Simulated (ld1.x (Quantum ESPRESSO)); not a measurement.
**A PAW potential for Zn, from input to tests**

Task: generate the file, and judge it by its errors in other configurations, its logarithmic derivatives, its ghosts and its cutoff.

Program: ld1.x (Quantum ESPRESSO) 7.5. Reference atom: PBEsol, scalar-relativistic, spherical and spin-unpolarised. All values are calculated.

**1. The design**

Typed settings, in words:

* element: zinc (Zn, Z = 30)
* type: PAW
* frozen core: [Ne]
* valence charge: 20
* reference configuration: 3s2 3p6 3d10 4s2 4p0
* partial waves: 3s (bound): rcut 0.90, rcutus 1.05 bohr; 4s (bound): rcut 0.90, rcutus 1.05 bohr; 3p (bound): rcut 1.10, rcutus 1.40 bohr; 4p (bound, empty): rcut 1.10, rcutus 1.40 bohr; 3d (bound): rcut 1.10, rcutus 1.15 bohr; 3d channel at 0.5 Ry: rcut 1.10, rcutus 1.15 bohr
* local potential: all-electron potential smoothed inside 1.25 bohr (lloc = -1)
* core correction: Bessel-smoothed model core inside 0.80 bohr
* augmentation charge: BESSEL, radius 0.90 bohr

An earlier all-electron run gives the scale for the radii.

All-electron outer shells of the reference configuration (PBEsol, scalar-relativistic, ld1.x):

| shell | level (eV) | outermost node (bohr) | outermost maximum (bohr) |
| --- | --- | --- | --- |
| 2s | -1157.28 | 0.07 | 0.19 |
| 2p | -1003.46 | – | 0.15 |
| 3s | -128.92 | 0.28 | 0.59 |
| 3p | -83.26 | 0.25 | 0.59 |
| 3d | -10.17 | – | 0.56 |
| 4s | -6.00 | 0.85 | 2.09 |
| 4p | -1.07 | 0.92 | 3.04 |

**2. Generation**

Zn.in reads:

```
 &input
   title='Zn', zed=30., rel=1, dft='PBESOL', iswitch=3,
   config='[Ar] 3d10 4s2 4p0',
   nld=3, rlderiv=1.55, eminld=-11.0, emaxld=5.0, deld=0.04
 /
 &inputp
   pseudotype=3, lpaw=.true., tm=.true., lloc=-1, rcloc=1.25,
   nlcc=.true., new_core_ps=.true., rcore=0.80,
   which_augfun='BESSEL', rmatch_augfun=0.90,
   file_pseudopw='Zn.UPF', file_wfcaegen='ae.wfc', file_wfcncgen='nc.wfc', file_beta='beta', file_chi='chi', file_wfcusgen='us.wfc'
 /
6
3S  1  0   2.00   0.00  0.90  1.05  0.0
4S  2  0   2.00   0.00  0.90  1.05  0.0
3P  2  1   6.00   0.00  1.10  1.40  0.0
4P  3  1   0.00   0.00  1.10  1.40  0.0
3D  3  2  10.00   0.00  1.10  1.15  0.0
3D  3  2   0.00   0.50  1.10  1.15  0.0
 &test
   configts(1)='3s2 3p6 3d10 4s2 4p0'
 /
```

Started as:

```bash
$ ld1.x < Zn.in > Zn.out
```

What the program wrote to Zn.out (without the banner and most projector matrices):

```text
     Program LD1 v.7.5
     --------------------------- All-electron run ----------------------------

     Zn
     scalar relativistic calculation

     atomic number is 30.00
     dft =PBESOL   lsd =0 sic =0 latt =0  beta=0.20 tr2=1.0E-14
     Exchange-correlation= PBESOL
                           (   1   4  10   8   0   0   0)
     mesh =1201 r(mesh) =  99.36527 a.u. xmin = -7.00 dx = 0.01250
     1 Ry =  13.60569312 eV, c = 137.03599908

     n l     nl                  e(Ry)          e(Ha)          e(eV)
     1 0     1S 1( 2.00)      -699.5044      -349.7522     -9517.2419
     2 0     2S 1( 2.00)       -85.0583       -42.5292     -1157.2776
     2 1     2P 1( 6.00)       -73.7533       -36.8766     -1003.4647
     3 0     3S 1( 2.00)        -9.4756        -4.7378      -128.9227
     3 1     3P 1( 6.00)        -6.1192        -3.0596       -83.2557
     3 2     3D 1(10.00)        -0.7474        -0.3737       -10.1684
     4 0     4S 1( 2.00)        -0.4408        -0.2204        -5.9977
     4 1     4P 1( 0.00)        -0.0790        -0.0395        -1.0753

     final scf error:  5.9E-15 reached in  28 iterations

     Etot =   -3589.203378 Ry,   -1794.601689 Ha,  -48833.599715 eV

     Ekin =    3645.971382 Ry,    1822.985691 Ha,   49605.967760 eV
     Encl =   -8652.161112 Ry,   -4326.080556 Ha, -117718.648944 eV
     Eh   =    1557.122957 Ry,     778.561478 Ha,   21185.737103 eV
     Exc  =    -140.136604 Ry,     -70.068302 Ha,   -1906.655635 eV

     normalization and overlap integrals

     s(1S/1S) =  1.000000  <r> =   0.0503  <r2> =    0.0034  r(max) =   0.0329
     s(2S/2S) =  1.000000  <r> =   0.2264  <r2> =    0.0604  r(max) =   0.1894
     s(2P/2P) =  1.000000  <r> =   0.1984  <r2> =    0.0483  r(max) =   0.1513
     s(3S/3S) =  1.000000  <r> =   0.6815  <r2> =    0.5371  r(max) =   0.5908
     s(3P/3P) =  1.000000  <r> =   0.7137  <r2> =    0.6024  r(max) =   0.5908
     s(3D/3D) =  1.000000  <r> =   0.9119  <r2> =    1.1332  r(max) =   0.5620
     s(4S/4S) =  1.000000  <r> =   2.6422  <r2> =    8.2026  r(max) =   2.0882
     s(4P/4P) =  1.000000  <r> =   4.2950  <r2> =   22.8714  r(max) =   3.0383

     ------------------------ End of All-electron run ------------------------

     --------------------- Generating PAW atomic setup --------------------

      Generating local potential from pseudized AE potential:
      Matching radius rcloc =   1.2500

      Local pseudo, rcloc= 1.251 Estimated cut-off energy=    15.94 Ry

      Computing core charge for nlcc:

       r > 0.81 : true rho core
      Core charge pseudized with two Bessel functions
      Integrated core pseudo-charge :   0.09
      Wfc-us  3S rcutus= 1.050  Estimated cut-off energy=    48.19 Ry
      Wfc-us  4S rcutus= 1.050  Estimated cut-off energy=    96.09 Ry
      Wfc-us  3P rcutus= 1.417  Estimated cut-off energy=    43.10 Ry
      Wfc-us  4P rcutus= 1.417  Estimated cut-off energy=    81.75 Ry
      Wfc-us  3D rcutus= 1.160  Estimated cut-off energy=    85.92 Ry
      Wfc-us  3D rcutus= 1.160  Estimated cut-off energy=    98.36 Ry

     Required augmentation: BESSEL   radius:    0.900000
     Suggested rho cutoff for augmentation: 121.56 Ry

     Estimated PAW energy = -547.000300 Ryd

     The PAW screened D coefficients
     2.39184     1.23811     0.00000     0.00000     0.00000     0.00000
     1.23811     0.27966     0.00000     0.00000     0.00000     0.00000
     0.00000     0.00000    -5.24205    -0.13023     0.00000     0.00000
     0.00000     0.00000    -0.13023    -0.61031     0.00000     0.00000
     0.00000     0.00000     0.00000     0.00000    -3.00947    -1.70944
     0.00000     0.00000     0.00000     0.00000    -1.70944    -0.95653

     The PAW descreened D coefficients (US)
    -1.34026    -0.57492     0.00000     0.00000     0.00000     0.00000
    -0.57492    -0.41936     0.00000     0.00000     0.00000     0.00000
     0.00000     0.00000     6.55588    -2.15556     0.00000     0.00000
     0.00000     0.00000    -2.15556    -2.40760     0.00000     0.00000
     0.00000     0.00000     0.00000     0.00000     3.74337     2.56765
     0.00000     0.00000     0.00000     0.00000     2.56765     1.75285

     ------------------- End of pseudopotential generation -------------------

     [... the all-electron block is printed once more ...]


     Computing logarithmic derivative in   1.55671
     Computing logarithmic derivative in   1.55671
     Computing the partial wave expansion
     R is outside the sphere for l=    0 j= 0.00
     R is outside the sphere for l=    0 j= 0.00
     R is outside the sphere for l=    1 j= 0.00
     R is outside the sphere for l=    1 j= 0.00
     R is outside the sphere for l=    2 j= 0.00
     R is outside the sphere for l=    2 j= 0.00

     ---------------------- Testing the pseudopotential ----------------------

     Zn
     scalar relativistic calculation

     atomic number is 30.00   valence charge is 20.00
     dft = SLA  PW   PSX  PSC   lsd =0 sic =0 latt =0  beta=0.20 tr2=1.0E-14
     mesh =1201 r(mesh) =  99.36527 xmin = -7.00 dx = 0.01250

     n l     nl             e AE (Ry)        e PS (Ry)    De AE-PS (Ry)
     1 0     3S   1( 2.00)       -9.47565       -9.47576        0.00011
     2 1     3P   1( 6.00)       -6.11918       -6.11928        0.00010
     3 2     3D   1(10.00)       -0.74737       -0.74742        0.00006
     2 0     4S   1( 2.00)       -0.44082       -0.44083        0.00001
     3 1     4P   1( 0.00)       -0.07904       -0.07903       -0.00001

     eps = 7.8E-15  iter =  9

     Etot =   -3589.203378 Ry,   -1794.601689 Ha,  -48833.599715 eV
     Etotps =  -547.000119 Ry,    -273.500060 Ha,   -7442.315759 eV

     Ekin =     502.729754 Ry,     251.364877 Ha,    6839.986759 eV
     Encl =   -1312.183711 Ry,    -656.091856 Ha,  -17853.168893 eV
     Ehrt =     402.590412 Ry,     201.295206 Ha,    5477.521604 eV
     Ecxc =    -140.136575 Ry,     -70.068287 Ha,   -1906.655229 eV
     (Ecc =      -0.085788 Ry,      -0.042894 Ha,      -1.167202 eV)

     ---------------------- End of pseudopotential test ----------------------
```

Wall time 1.6 s (1 thread of Neoverse-V2, shared host). This counts the later configuration tests of the new file too.

Partial waves on a coarse radial grid (AE all-electron, PS pseudo):

```csv
r (bohr),3s AE,3s PS
0.070,-0.0686,0.3338
0.140,-0.7061,0.6487
0.210,-0.5271,0.9276
0.280,0.0263,1.1566
0.350,0.5877,1.3261
0.420,1.0039,1.4315
0.490,1.2477,1.4738
0.560,1.3456,1.4583
0.630,1.3391,1.3945
0.700,1.2660,1.2944
0.770,1.1561,1.1711
0.840,1.0299,1.0373
0.910,0.9010,0.9037
0.980,0.7774,0.7778
1.050,0.6637,0.6637
1.120,0.5619,0.5619
1.190,0.4725,0.4725
1.260,0.3953,0.3953
1.330,0.3292,0.3292
1.400,0.2731,0.2731
1.470,0.2259,0.2259
1.540,0.1864,0.1864
1.610,0.1534,0.1534
1.680,0.1260,0.1260
1.750,0.1034,0.1034
1.820,0.0847,0.0847
```

(Part 1 of 2 ends here.)
